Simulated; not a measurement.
# (0001) superlattice of 2 and 6 atomic planes of GaAs and AlAs, in-plane a of GaAs, 8 atoms

Aim: a base single point, then the same cell under other settings, to see what each one moves.

All numbers are computed with an electronic-structure code (PAW, plane waves).

1 further run of the same task is left out (it didn't finish).

### Step 1. The system as built

8 atoms (1 Ga, 3 Al, 4 As); a = 3.989 Å, b = 3.989 Å, c = 13.207 Å, α = 90.00°, β = 90.00°, γ = 120.00°. All atoms were shaken off their sites by about 0.02 Å along each axis.

### Step 2. PBEsol on the given atoms

in.yaml reads:

```yaml
crystal:
  lattice:
    - [3.988925, 0.000000, 0.000000]
    - [-1.994463, 3.454511, 0.000000]
    - [0.000000, 0.000000, 13.206547]
  atoms:
    - { symbol: Ga, position: [0.348458, 0.670259, 0.999176] }
    - { symbol: Al, position: [0.327614, 0.660143, 0.499495] }
    - { symbol: Al, position: [0.674584, 0.347934, 0.248334] }
    - { symbol: Al, position: [0.664669, 0.330699, 0.748824] }
    - { symbol: As, position: [0.335874, 0.671245, 0.182320] }
    - { symbol: As, position: [0.328552, 0.671163, 0.686376] }
    - { symbol: As, position: [0.664674, 0.331421, 0.435277] }
    - { symbol: As, position: [0.668313, 0.339718, 0.936451] }
kpoints:
  mp_grid: { grid: [4, 4, 1] }
hamiltonian:
  xc: pbesol
scf:
  occupations: { method: fermi_dirac, width: 0.01 }
output:
  forces: true
  eigenvalues: true
  stress: true
  populations: true
```

Run with:

```bash
dft run in.yaml --threads 8 --pin off --max-ram 13300MiB --runs-dir r --events-out ev --progress --plain
```

### Step 3. Changed settings: mixer linear, functional r²SCAN

Edit in.yaml of step 2 so:

```diff
@@ -17,5 +17,7 @@
 hamiltonian:
-  xc: pbesol
+  xc: r2scan
 scf:
   occupations: { method: fermi_dirac, width: 0.01 }
+  max_iter: 60
+  mixing: { algorithm: linear }
 output:
@@ -24,2 +26 @@
   stress: true
-  populations: true
```

### Step 4. Changed settings: dispersion D3(BJ), density threshold 0.01 eV

Edit in.yaml of step 3 so:

```diff
@@ -17,3 +17,4 @@
 hamiltonian:
-  xc: r2scan
+  xc: pbesol
+  dispersion: d3bj
 scf:
@@ -21,3 +22,3 @@
   max_iter: 60
-  mixing: { algorithm: linear }
+  convergence: { dr2_threshold: 1e-02 }
 output:
@@ -26 +27,5 @@
   stress: true
+  write_density: true
+  write_potential: true
+  elf: true
+  volumetric_format: npy
```

### Step 5. Variant: density threshold 1e-12 eV, functional revPBE

Edit in.yaml of step 4 so:

```diff
@@ -17,8 +17,7 @@
 hamiltonian:
-  xc: pbesol
-  dispersion: d3bj
+  xc: revpbe
 scf:
   occupations: { method: fermi_dirac, width: 0.01 }
-  max_iter: 60
-  convergence: { dr2_threshold: 1e-02 }
+  max_iter: 70
+  convergence: { dr2_threshold: 1e-12 }
 output:
```

### Step 6. Variant: dispersion D4

Edit in.yaml of step 5 so:

```diff
@@ -17,3 +17,4 @@
 hamiltonian:
-  xc: revpbe
+  xc: pbesol
+  dispersion: d4
 scf:
@@ -21,3 +22,2 @@
   max_iter: 70
-  convergence: { dr2_threshold: 1e-12 }
 output:
@@ -26,5 +26 @@
   stress: true
-  write_density: true
-  write_potential: true
-  elf: true
-  volumetric_format: npy
```

### Step 7. Variant: xc grid 1, 4 extra bands, mixer anderson

Edit in.yaml of step 6 so:

```diff
@@ -16,8 +16,10 @@
   mp_grid: { grid: [4, 4, 1] }
+basis: { xc_grid: 1 }
 hamiltonian:
   xc: pbesol
-  dispersion: d4
 scf:
   occupations: { method: fermi_dirac, width: 0.01 }
-  max_iter: 70
+  max_iter: 90
+  n_extra_bands: 4
+  mixing: { algorithm: anderson }
 output:
```

Q: Predict the outcome of this session. Wanted: for each run, settings; status; energy from base; forces from base.

As calculated:

| settings | status | cycles | time | energy from base (meV/atom) | forces from base (eV/Å rms) | filled to empty level on the mesh (eV) |
| --- | --- | --- | --- | --- | --- | --- |
| base | converged | 7 | 0.8 s (8 CPU threads) | 0 | 0 | 0.98 |
| mixer linear, functional r²SCAN | refused | - | 0.1 s (8 CPU threads) | - | - | - |
| dispersion D3(BJ), density threshold 0.01 eV | converged, settings too loose | 6 | 0.9 s (8 CPU threads) | - | 0.001 | 0.98 |
| density threshold 1e-12 eV, functional revPBE | converged | 13 | 1.1 s (8 CPU threads) | - | 0.035 | 1.14 |
| dispersion D4 | converged | 7 | 0.8 s (8 CPU threads) | - | 0.001 | 0.98 |
| xc grid 1, 4 extra bands, mixer anderson | converged | 8 | 0.7 s (8 CPU threads) | 0.0 | 0.000 | 0.98 |

**Reading.** Among these variants the forces move most with density threshold 1e-12 eV, functional revPBE (0.035 eV/Å rms) and least with xc grid 1, 4 extra bands, mixer anderson (0.000). 1 of 5 variants gave no result: mixer linear, functional r²SCAN (refused).

Wall times with 8 atoms in the input, where recorded: PBEsol single point (4 runs), 0.7 to 0.9 s each; revPBE single point, 1.1 s. They ran on 8 threads of Intel Xeon 6975P-C. The times give a sense of scale, and aren't a controlled comparison. The hosts were shared, and the program was a development build.
